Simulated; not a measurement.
# MoS2 (2H monolayer type, one sheet): Wannier functions and tight-binding models, part 3 of 4

Where do the localised orbitals of MoS2 (2H monolayer type, one sheet) sit, how far are they spread, and how do the settings change that? Plan: PBE, anion s p, 6×6×1; PBE, anion s p, 12×12×1; PBE, anion p, 6×6×1; PBE, metal d and anion p, 6×6×1; PBE, metal d and anion p, disentangled, 6×6×1; PBE, metal d, 6×6×1; r2SCAN, anion s p, 6×6×1; r2SCAN, anion p, 6×6×1; PBE with spin-orbit coupling, anion s p, 6×6×1; PBE with spin-orbit coupling, metal d and anion p, 6×6×1 (level, trial orbitals, Wannier mesh).

Plane waves, PAW; one sheet in a cell with vacuum, so ε is a mean over the cell's height; no spin polarisation. The steps go on from the part before.

## Step 7: PBE, metal d, 6×6×1

input.yaml

```yaml
crystal:
  lattice:
    - [3.1838783761, 0.0, 0.0]
    - [-1.5919391881, 2.7573195563, 0.0]
    - [0.0, 0.0, 30.5725179208]
  atoms:
    - { symbol: Mo, position: [0.3333333333, 0.6666666667, 0.2943820337] }
    - { symbol: S, position: [0.6666666667, 0.3333333333, 0.3451609945] }
    - { symbol: S, position: [0.6666666667, 0.3333333333, 0.2436030729] }
  periodic: [true, true, false]
kpoints:
  mp_grid: { grid: [9, 9, 1] }
  band_path:
    path:
      - [0, 0, 0]
      - [0.5, 0, 0]
      - [0.3333333333333, 0.3333333333333, 0]
      - [0, 0, 0]
    npoints: 10
hamiltonian:
  xc: pbe
scf:
  occupations: { method: fixed }
  n_extra_bands: 6
output:
  forces: false
  stress: false
  eigenvalues: true
  wannier:
    kmesh: [6, 6, 1]
    projections: [{ species: Mo, l: d, shell: 4 }]
    minimise: true
    write_hr: true
    conv_tol: 1.0e-08
    max_iter: 3000
  write_density: true
  write_potential: true
  elf: true
  volumetric_format: npy
```

Command:

```console
dft run input.yaml --threads 4 --pin off --max-ram 5529MiB --backend cpu --events-out ev --progress --plain --runs-dir out
```

Log:

```text
Warning: RAYON_NUM_THREADS=4 ignored (pool sized by the plan → 4); use --threads N
scf.n_extra_bands = 6 over 13 filled bands (N_el = 26.0): the run solves 19 bands
Engine: dft, aarch64-unknown-linux-gnu
Pseudopotentials: kind: paw
Pseudopotential: Mo, paw, valence charge 14, recommended cutoff 420 eV (normal), Mo.paw
Pseudopotential: S, paw, valence charge 6, recommended cutoff 420 eV (normal), S.paw
Functional definition: PBE
  parameter kappa = 0.804
  parameter beta = 0.06672455060314922
  exchange = pbe_x(kappa = kappa, mu = beta*pi^2/3)
  correlation = pbe_c(beta = beta)
Crystal: 3 atoms, lattice volume = 268.395 Å³
Basis set: ecut = 420 eV, 5275 PW (Γ)
Bands: 19, of which v1, the nominal top of the filled ones, is band 13 counted from 1 (12 counted from 0)
Symmetry: 12 space group operations
Space group: P-6m2 (ITA 187), of the structure as read, at distance tolerance 6.5e-5 Å
k-points: 12 of 81 (time reversal used)
Non-local potential: Mo, projectors of the file, l = 0: 3, l = 1: 2, l = 2: 2, l = 3: 1
Non-local potential: S, projectors of the file, l = 0: 2, l = 1: 2, l = 2: 2
PAW form: soft (Blöchl's): semilocal exchange-correlation on the pseudo side does not see the compensation charge
PAW one-centre angular grid: Mo, 590 points (default); XC on 64 Gauss nodes
PAW one-centre angular grid: S, 110 points (default); XC on 64 Gauss nodes
Initial density: superposition of atomic densities (neutral atoms: chi_scale 0, normalization atom), corrected by the library's trained network
Initial wavefunctions: pseudopotential atomic-orbital guess
Functional: x = pbe(κ = 0.804, μ = 0.2195149727645171), c = pbe(β = 0.06672455060314922)
SCF iter   1: F=—  HF=-6762.804308 eV  |F-HF|=—  |Δ(HF+E_count)|=         —  Δρ=2.42e-3  dr2=5.31e-3  ethr=1.77e-3  ⟨swp⟩=8.0  Hψ=1484  notcnv=0  defer=47
preconditioner: auto → none  [insulator: Δε(μ)=1.585 eV  Ē_g=9.501 eV  n_scr=16 (ndim 8)  ℏωp=9.6 eV  f_vac=0.770  ε∞_Penn≈2.0]
SCF iter   2: F=—  HF=-6762.812184 eV  |F-HF|=—  |Δ(HF+E_count)|=   7.88e-3  Δρ=1.61e-3  dr2=9.12e-3  ethr=2.04e-5  ⟨swp⟩=4.8  Hψ=739  notcnv=0  defer=48
SCF iter   3: F=—  HF=-6762.813563 eV  |F-HF|=—  |Δ(HF+E_count)|=   1.38e-3  Δρ=1.31e-3  dr2=8.38e-3  ethr=2.04e-5  ⟨swp⟩=4.6  Hψ=454  notcnv=0  defer=48
SCF iter   4: F=—  HF=-6762.813304 eV  |F-HF|=—  |Δ(HF+E_count)|=   2.59e-4  Δρ=6.54e-4  dr2=5.10e-4  ethr=2.04e-5  ⟨swp⟩=2.9  Hψ=313  notcnv=0  defer=48
SCF iter   5: F=—  HF=-6762.813978 eV  |F-HF|=—  |Δ(HF+E_count)|=   6.74e-4  Δρ=8.10e-5  dr2=5.02e-6  ethr=1.96e-6  ⟨swp⟩=3.4  Hψ=454  notcnv=0  defer=48
SCF iter   6: F=—  HF=-6762.813990 eV  |F-HF|=—  |Δ(HF+E_count)|=   1.22e-5  Δρ=1.59e-5  dr2=2.37e-7  ethr=1.93e-8  ⟨swp⟩=3.2  Hψ=484  notcnv=0  defer=47
SCF iter   7: F=-6762.813990 eV  HF=-6762.813990 eV  |F-HF|=5.74e-9  |Δ(HF+E_count)|=   5.76e-7  Δρ=4.18e-6  dr2=4.26e-8  ethr=3.85e-10  ⟨swp⟩=20.8  Hψ=2029  notcnv=0
SCF 1 converged in 7 iterations: F = -6762.813990 eV  dr2 = 4.26e-8
NSCF: frozen V_eff on 31 k-points
NSCF: frozen V_eff on 10 k-points
the Wannier pass solved 10 of the 36 points of its mesh, and has the states at the others by symmetry: states obtained by the crystal's operations at points that were solved too leave a residual of 3.24e-13 eV (read by the count's bands and the next), within 8.33e-6 eV
NSCF: frozen V_eff on 10 k-points
the Wannier pass solved 10 of the 36 points of its mesh, and has the states at the others by symmetry: states obtained by the crystal's operations at points that were solved too leave a residual of 5.38e-13 eV (read by the count's bands and the next), within 8.33e-6 eV
WARN: The output density's exchange-correlation potential varies sharply where the density is thin. Do not read a vacuum level from v_tot or v_xc, or from such a field of the output density. On a cell that repeats whose density bears no net charge and no dipole along the vacuum's axis use v_es (v_loc + v_h of the components); under efield.dipole_correction with no amplitude use v_es + v_field, which holds any external_charges[].barrier, or the levels of the report's work_function block, which leave it out; under a non-zero efield.amplitude the vacuum is tilted and has no level; on a cell that repeats and bears such a dipole with no correction it is tilted too, and efield.dipole_correction with no amplitude gives each side of its ramp a level where efield: is served; in a cell that repeats whose density bears a net charge (total_charge, or a fill off its count) it is curved and has none; of a slab under crystal.periodic whose density bears no net charge use v_es, which has a level on each side, short of where the two are joined; of another it falls or rises all the way out and has none; of a slab beside external_charges read slab_vacuum_level instead, which it has where they leave it neutral. The grid or the basis barely resolves most such structure, and the values can differ between equally converged runs; as a rule a tighter scf.convergence.dr2_threshold does not remove it. Where the density itself ripples (under the LDA too) a higher basis.ecutwfc lessens it. The files hold the spikes' plane waves up to the density's cutoff. Files: v_tot_of_output_density and the like, and their columns of v_z.tsv (output.write_potential); v_xc_of_output_density and the like, and their columns of v_comp_z.tsv (output.write_potential_components). Measured: with its Gaussian average of σ = 0.25 Å subtracted twice, the exchange-correlation potential is over 0.1 eV at 1254 of the grid points where the equally averaged density (valence and model cores) is under 1e-3 e/Å³, and 0.545 eV at the most among them, at an averaged density of 7.3e-4 e/Å³. The input density's (outcome.potential() and, of a run that writes arrays, v_tot and v_xc) is over 0.1 eV, so measured, at 1252 points of its own thin density, 0.548 eV at the most. See output.write_potential in the manual, Limitations
SCF converged after 7 iterations
Free energy (F): -6762.813990 eV
Harris-Foulkes:  -6762.813990 eV  (|F-HF|=5.74e-9)
Internal energy: -6762.813990 eV  (E = F + TS)
E sigma→0 (E₀):  -6762.813990 eV
Fermi energy:    -5.913445 eV
--- Per-component energies (eV) ---
  E_band       = -576.616934
  E_kinetic    = 655.524849
  E_local      = -45142.136187  (includes V_loc(G=0)·N_el)
  E_nonlocal   = 199.108084
  E_hartree    = 22134.431316
  E_xc         = -378.251286
  E_vxc        = -404.632958  (∫ρ·V_xc dr)
  E_paw        = -4401.517960  (= ΣΔE_a)
  E_vpaw       = -153.324077  (= ΣTr[D̂ρ^β])
  E_aug_tail   = 0.000042  (compensation charges beyond the density's cutoff)
  E_ewald      = 20170.027152
  E_smearing   = -0.000000  (= −TS)
  E_closure    = -0.000000  (closes the sum)
  Σ components = -6762.813990   (vs F -6762.813990, Δ=0.00e0)
--- Band table (eV; the first three rows and the last of 12) ---
  k-point 0: bands = ["-66.8164", "-40.9550", "-40.7515", "-40.7515", "-20.0621", "-18.7208", "-11.5720", "-8.6159", "-8.6159", "-7.6880", "-7.4962", "-7.4962", "-5.9134", "-3.1869", "-3.1869", "-2.9132", "-2.9132", "-0.5215", "-0.3635"]
  k-point 1: bands = ["-66.8120", "-40.9462", "-40.7961", "-40.7616", "-19.8818", "-18.6488", "-11.3720", "-8.9959", "-8.4321", "-8.4274", "-7.7712", "-7.0381", "-6.0224", "-3.3714", "-3.3448", "-3.1114", "-2.8807", "-0.2154", "-0.1240"]
  k-point 2: bands = ["-66.8010", "-40.9240", "-40.9077", "-40.7872", "-19.3929", "-18.4544", "-10.9927", "-9.6775", "-9.3090", "-8.3321", "-7.9340", "-7.1463", "-6.5029", "-3.7410", "-3.4956", "-3.1835", "-2.2881", "0.4538", "0.5615"]
  k-point 11: bands = ["-66.7743", "-41.0323", "-40.9882", "-40.8702", "-17.9360", "-17.8430", "-11.3748", "-10.5386", "-10.0260", "-9.5127", "-8.8091", "-8.0699", "-5.9794", "-4.3186", "-2.8426", "-2.3866", "-1.0680", "1.2588", "1.6675"]
Wannier search: line search 1 of at most 3000: gauge-dependent spread (as the search counts it) 0.3947535 Å², largest recent change 5.4e-2 Å² and fall left 2.3e-5 Å² against conv_tol 1.0e-8 Å², 0 stops escaped
WARN: <dir> a band of the set crosses the run's gap, since the projections lie in filled bands at some points and in empty ones at others. For the bands on one side, type output.wannier.disentanglement.window
```

It took 6.5 s on 4 threads of Arm Neoverse V1, shared host; peak memory 0.49 GiB.

wannier.win, as written (k points left out):

```
! dft wannier90 interface
! projections by site (counted from 0) and shell: 0 4D
! states of the run's bands (counted from 1): combinations of 7-17
! their least projectability: 0.5191
num_bands = 5
num_wann  = 5
num_iter  = 2000
conv_tol = 1e-8
conv_window = 5
guiding_centres = true
write_hr = true

begin unit_cell_cart
Ang
  3.1838783761216245  2.8867446080343557e-11  0.0
  -1.5919391880858123  2.757319556266839  0.0
  0.0  0.0  30.5725179208
end unit_cell_cart

begin atoms_frac
Mo  0.3333333333333333  0.6666666666666666  0.2943820337
S  0.6666666666666666  0.3333333333333333  0.3451609945
S  0.6666666666666666  0.3333333333333333  0.2436030729
end atoms_frac

mp_grid = 6 6 1
```

wannier.win names the bands that the functions span: combinations of 7-17 (counted from 1; 13 are filled). Combinations are drawn from entangled bands, so such a model needn't follow any one band.

The head of wannier.spreads.toml:

```toml
omega_i_ang2 = 13.099299547818333
omega_d_ang2 = 0.0814993342467438
omega_od_ang2 = 0.30339711868351876
omega_total_ang2 = 13.484196000748597
least_projectability = 0.5191204432129171
b_vectors_match_mmn = true
n_iter = 23
converged = true
rejected_fitted_steps = 0
```

The functions (centres in Å, on-site energies from the top of the filled bands):

| n | x | y | z | spread (Å²) | on-site (eV) | nearest atoms | distance (Å) |
| --- | --- | --- | --- | --- | --- | --- | --- |
| 1 | 0.065 | 1.875 | 9.000 | 2.507 | -0.906 | Mo1 | 0.07 |
| 2 | 0.000 | 1.741 | 9.000 | 2.982 | -1.257 | Mo1 | 0.10 |
| 3 | 0.000 | 1.938 | 9.000 | 2.981 | -1.259 | Mo1 | 0.10 |
| 4 | 0.000 | 1.764 | 9.000 | 2.507 | -0.906 | Mo1 | 0.07 |
| 5 | -0.065 | 1.875 | 9.000 | 2.507 | -0.906 | Mo1 | 0.07 |

The largest hoppings ⟨m, 0|H|n, R⟩, one of each Hermitian pair (signs follow the phases of the functions):

| m | n | R | distance (Å) | t (eV) |
| --- | --- | --- | --- | --- |
| 3 | 2 | 0 1 0 | 3.01 | 0.865 |
| 3 | 2 | 1 1 0 | 3.01 | -0.865 |
| 4 | 1 | 1 1 0 | 3.31 | -0.757 |
| 5 | 1 | 1 0 0 | 3.31 | -0.757 |
| 4 | 5 | 0 1 0 | 3.31 | -0.757 |
| 2 | 3 | 1 0 0 | 3.19 | -0.700 |
| 3 | 2 | 1 0 0 | 3.19 | 0.700 |
| 1 | 1 | 0 1 0 | 3.18 | -0.609 |
| 5 | 5 | 1 1 0 | 3.18 | -0.609 |
| 4 | 4 | 1 0 0 | 3.18 | -0.609 |
| 2 | 3 | 1 1 0 | 3.36 | 0.535 |
| 2 | 3 | 0 1 0 | 3.36 | -0.535 |
| 1 | 5 | 1 1 0 | 3.12 | 0.439 |
| 1 | 4 | 1 0 0 | 3.12 | 0.439 |

Interpolated bands at the corners of the path, eV from the top of the filled bands:

| point | e1 | e2 | e3 | e4 | e5 |
| --- | --- | --- | --- | --- | --- |
| Γ | -4.20 | -2.58 | -2.58 | -1.12 | -1.12 |
| M | -3.05 | -2.71 | -0.42 | 0.54 | 2.19 |
| K | -5.20 | -0.33 | 0.76 | 0.89 | 2.61 |
| Γ | -4.20 | -2.58 | -2.58 | -1.12 | -1.12 |

Along the path each interpolated band stays within 1.46, 0.72, 1.00, 1.27, 1.31 eV of the nearest computed level, from the lowest band up.

Misses of an eV or more mean that the model does not follow those bands.

## Step 8: r2SCAN, anion s p, 6×6×1

Changes to input.yaml since step 7:

```diff
@@ -20,3 +20,3 @@
 hamiltonian:
-  xc: pbe
+  xc: r2scan
 scf:
@@ -30,3 +30,3 @@
     kmesh: [6, 6, 1]
-    projections: [{ species: Mo, l: d, shell: 4 }]
+    projections: [{ species: S, l: s, shell: 3 }, { species: S, l: p, shell: 3 }]
     minimise: true
@@ -35,5 +35 @@
     max_iter: 3000
-  write_density: true
-  write_potential: true
-  elf: true
-  volumetric_format: npy
```

Command:

```console
dft run input.yaml --threads 4 --pin off --max-ram 5529MiB --backend cpu --events-out ev --progress --plain --runs-dir out
```

Log, shortened:

```text
Warning: RAYON_NUM_THREADS=4 ignored (pool sized by the plan → 4); use --threads N
scf.n_extra_bands = 6 over 13 filled bands (N_el = 26.0): the run solves 19 bands
[...]
[... 1 set-up line as earlier in the session ...]
Pseudopotential: Mo, paw, valence charge 14, recommended cutoff 500 eV (meta_gga), Mo.paw
Pseudopotential: S, paw, valence charge 6, recommended cutoff 500 eV (meta_gga), S.paw
Functional definition: r2SCAN
[...]
Crystal: 3 atoms, lattice volume = 268.395 Å³
[...]
E sigma→0 (E₀):  -6782.120742 eV
Fermi energy:    -6.105318 eV
[...]
--- Band table (eV; the first three rows and the last of 12) ---
  k-point 0: bands = ["-68.9968", "-42.3917", "-42.1838", "-42.1838", "-20.9532", "-19.5455", "-12.0157", "-8.9728", "-8.9728", "-8.0139", "-7.8189", "-7.8189", "-6.1053", "-3.2211", "-3.2211", "-2.9608", "-2.9608", "-0.0963", "0.0074"]
[...]
Wannier search: line search 1 of at most 3000: gauge-dependent spread (as the search counts it) 3.8624746 Å², largest recent change 6.3e-1 Å² and fall left 3.2e-2 Å² against conv_tol 1.0e-8 Å², 0 stops escaped
```

Wall time 15 s (4 threads of Arm Neoverse V1, shared host); peak memory 0.89 GiB.

wannier.win names the bands that the functions span: 5-6, combinations of 7-17 (counted from 1; 13 are filled). Combinations are drawn from entangled bands, so such a model needn't follow any one band.

The head of wannier.spreads.toml:

```toml
omega_i_ang2 = 11.437993056223945
omega_d_ang2 = 0.04095679062906888
omega_od_ang2 = 2.410609899584035
omega_total_ang2 = 13.88955974643705
least_projectability = 0.6405535049186952
b_vectors_match_mmn = true
n_iter = 67
converged = true
rejected_fitted_steps = 2
```

The functions (centres in Å, on-site energies from the top of the filled bands):

| n | x | y | z | spread (Å²) | on-site (eV) | nearest atoms | distance (Å) |
| --- | --- | --- | --- | --- | --- | --- | --- |
| 1 | 1.592 | 0.919 | 10.879 | 1.699 | -5.967 | S2 | 0.33 |
| 2 | 1.592 | 0.919 | 7.121 | 1.699 | -5.967 | S3 | 0.33 |
| 3 | 1.997 | 1.153 | 10.152 | 1.749 | -5.610 | S2 | 0.62 |
| 4 | 1.186 | 1.153 | 10.152 | 1.749 | -5.609 | S2 | 0.62 |
| 5 | 1.592 | 0.451 | 10.152 | 1.749 | -5.610 | S2 | 0.62 |
| 6 | 1.997 | 1.153 | 7.848 | 1.749 | -5.609 | S3 | 0.62 |
| 7 | 1.186 | 1.153 | 7.848 | 1.749 | -5.610 | S3 | 0.62 |
| 8 | 1.592 | 0.451 | 7.848 | 1.749 | -5.609 | S3 | 0.62 |

Along the path each interpolated band stays within 0.01, 0.01, 0.27, 0.29, 0.32, 0.66, 0.58, 0.58 eV of the nearest computed level, from the lowest band up.

## Step 9: r2SCAN, anion p, 6×6×1

Changes to input.yaml since step 8:

```diff
@@ -30,3 +30,3 @@
     kmesh: [6, 6, 1]
-    projections: [{ species: S, l: s, shell: 3 }, { species: S, l: p, shell: 3 }]
+    projections: [{ species: S, l: p, shell: 3 }]
     minimise: true
```

Command:

```console
dft run input.yaml --threads 4 --pin off --max-ram 5529MiB --backend cpu --events-out ev --progress --plain --runs-dir out
```

Log, shortened:

```text
Warning: RAYON_NUM_THREADS=4 ignored (pool sized by the plan → 4); use --threads N
scf.n_extra_bands = 6 over 13 filled bands (N_el = 26.0): the run solves 19 bands
[...]
[... 4 set-up lines as earlier in the session ...]
[...]
Crystal: 3 atoms, lattice volume = 268.395 Å³
Basis set: ecut = 500 eV, 6765 PW (Γ), exchange–correlation on 96×96×900 points (64 copies of the dense FFT grid, shifted against one another)
[...]
  k-point 0: bands = ["-68.9968", "-42.3917", "-42.1838", "-42.1838", "-20.9532", "-19.5455", "-12.0157", "-8.9728", "-8.9728", "-8.0139", "-7.8189", "-7.8189", "-6.1053", "-3.2211", "-3.2211", "-2.9608", "-2.9608", "-0.0963", "0.0074"]
[...]
Wannier search: line search 1 of at most 3000: gauge-dependent spread (as the search counts it) 0.6224408 Å², largest recent change 7.3e-2 Å² and fall left 6.5e-5 Å² against conv_tol 1.0e-8 Å², 0 stops escaped
WARN: <dir> 12 periodic images of 12 elements of H(R) lie 4.88e-4 to 1.95e-3 Å beyond their element's nearest image, near the 9.77e-4 Å window within which an element is shared among its images; whether they share it moves the interpolated H(k) by 1.2e-2 eV (Frobenius norm, root mean [...]
```

It took 14 s on 4 threads of Arm Neoverse V1, shared host; peak memory 0.89 GiB.

wannier.win names the bands that the functions span: combinations of 7-17 (counted from 1; 13 are filled). Combinations are drawn from entangled bands, so such a model needn't follow any one band.

The head of wannier.spreads.toml:

```toml
omega_i_ang2 = 13.167759881540377
omega_d_ang2 = 0.04978448702110864
omega_od_ang2 = 0.5722857712656294
omega_total_ang2 = 13.789830139827115
least_projectability = 0.5914901462271562
b_vectors_match_mmn = true
n_iter = 39
converged = true
rejected_fitted_steps = 1
```

The functions (centres in Å, on-site energies from the top of the filled bands):

| n | x | y | z | spread (Å²) | on-site (eV) | nearest atoms | distance (Å) |
| --- | --- | --- | --- | --- | --- | --- | --- |
| 1 | 1.591 | 0.919 | 10.375 | 2.383 | -3.324 | S2 | 0.18 |
| 2 | 1.588 | 0.923 | 10.296 | 2.257 | -3.147 | S2 | 0.26 |
| 3 | 1.597 | 0.915 | 10.296 | 2.255 | -3.151 | S2 | 0.26 |
| 4 | 1.593 | 0.919 | 7.625 | 2.383 | -3.324 | S3 | 0.18 |
| 5 | 1.595 | 0.924 | 7.704 | 2.257 | -3.148 | S3 | 0.26 |
| 6 | 1.588 | 0.914 | 7.704 | 2.256 | -3.150 | S3 | 0.26 |

Along the path each interpolated band stays within 0.25, 0.26, 0.36, 0.65, 0.58, 0.58 eV of the nearest computed level, from the lowest band up.

## Step 10: PBE with spin-orbit coupling, anion s p, 6×6×1

Changes to input.yaml since step 9:

```diff
@@ -20,3 +20,3 @@
 hamiltonian:
-  xc: r2scan
+  xc: pbe
 scf:
@@ -24,2 +24,5 @@
   n_extra_bands: 6
+magnetization:
+  noncollinear: true
+  spin_orbit: true
 output:
@@ -30,3 +33,3 @@
     kmesh: [6, 6, 1]
-    projections: [{ species: S, l: p, shell: 3 }]
+    projections: [{ species: S, l: s, shell: 3 }, { species: S, l: p, shell: 3 }]
     minimise: true
```

Command:

```console
dft run input.yaml --threads 4 --pin off --max-ram 5529MiB --backend cpu --events-out ev --progress --plain --runs-dir out
```

Log, shortened:

```text
Warning: RAYON_NUM_THREADS=4 ignored (pool sized by the plan → 4); use --threads N
scf.n_extra_bands = 6 over 26 filled bands (N_el = 26.0): the run solves 32 bands
[...]
Pseudopotentials: kind: paw_fr
Pseudopotential: Mo, paw_fr, valence charge 14, recommended cutoff 420 eV (normal), Mo.paw#standard-fr
Pseudopotential: S, paw_fr, valence charge 6, recommended cutoff 420 eV (normal), S.paw#standard-fr
[... 1 set-up line as earlier in the session ...]
[...]
  site 2: m = (+0.0000, +0.0000, +0.0000) μB, |m| = 0.0000 μB  (R = 0.99 Å)
Free energy (F): -6763.992444 eV
[...]
E sigma→0 (E₀):  -6763.992444 eV
Fermi energy:    -5.902920 eV
[...]
--- Band table (eV; the first three rows and the last of 12) ---
[...]
Wannier search: line search 1 of at most 3000: gauge-dependent spread (as the search counts it) 7.4396111 Å², largest recent change 1.0e0 Å² and fall left 5.5e-2 Å² against conv_tol 1.0e-8 Å², 0 stops escaped
WARN: <dir> a band of the set crosses the run's gap, since the projections lie in filled bands at some points and in empty ones at others. For the bands on one side, type output.wannier.disentanglement.window
```

It took 39 s on 4 threads of Arm Neoverse V1, shared host; peak memory 1.1 GiB.

wannier.win names the bands that the functions span: 9-12, combinations of 13-34 (counted from 1; 26 are filled). Combinations are drawn from entangled bands, so such a model needn't follow any one band.

The head of wannier.spreads.toml:

```toml
omega_i_ang2 = 21.22505497642362
omega_d_ang2 = 0.035034096424100464
omega_od_ang2 = 4.066472111087608
omega_total_ang2 = 25.32656118393533
least_projectability = 0.7844965696848577
b_vectors_match_mmn = true
n_iter = 51
converged = true
rejected_fitted_steps = 1
```

The functions (centres in Å, on-site energies from the top of the filled bands):

| n | x | y | z | spread (Å²) | on-site (eV) | nearest atoms | distance (Å) |
| --- | --- | --- | --- | --- | --- | --- | --- |
| 1 | 1.592 | 0.919 | 10.923 | 1.451 | -5.571 | S2 | 0.37 |
| 2 | 1.592 | 0.919 | 10.923 | 1.451 | -5.571 | S2 | 0.37 |
| 3 | 1.592 | 0.919 | 7.077 | 1.451 | -5.571 | S3 | 0.37 |
| 4 | 1.592 | 0.919 | 7.077 | 1.451 | -5.571 | S3 | 0.37 |
| 5 | 2.012 | 1.162 | 10.171 | 1.627 | -5.350 | S2 | 0.62 |
| 6 | 2.012 | 1.162 | 10.171 | 1.627 | -5.350 | S2 | 0.62 |
| 7 | 1.172 | 1.162 | 10.171 | 1.627 | -5.350 | S2 | 0.62 |
| 8 | 1.172 | 1.162 | 10.171 | 1.627 | -5.350 | S2 | 0.62 |
| 9 | 1.592 | 0.434 | 10.171 | 1.627 | -5.350 | S2 | 0.62 |
| 10 | 1.592 | 0.434 | 10.171 | 1.627 | -5.350 | S2 | 0.62 |
| 11 | 2.012 | 1.162 | 7.829 | 1.627 | -5.350 | S3 | 0.62 |
| 12 | 2.012 | 1.162 | 7.829 | 1.627 | -5.350 | S3 | 0.62 |
| 13 | 1.172 | 1.162 | 7.829 | 1.627 | -5.350 | S3 | 0.62 |
| 14 | 1.172 | 1.162 | 7.829 | 1.627 | -5.350 | S3 | 0.62 |
| 15 | 1.592 | 0.434 | 7.829 | 1.627 | -5.350 | S3 | 0.62 |
| 16 | 1.592 | 0.434 | 7.829 | 1.627 | -5.350 | S3 | 0.62 |

Along the path each interpolated band stays within 0.01, 0.01, 0.01, 0.01, 0.27, 0.29, 0.25, 0.25, 0.34, 0.34, 0.64, 0.65 and so on, 0.36 at most for the rest, eV of the nearest computed level, from the lowest band up.

[end of part 3 of 4]
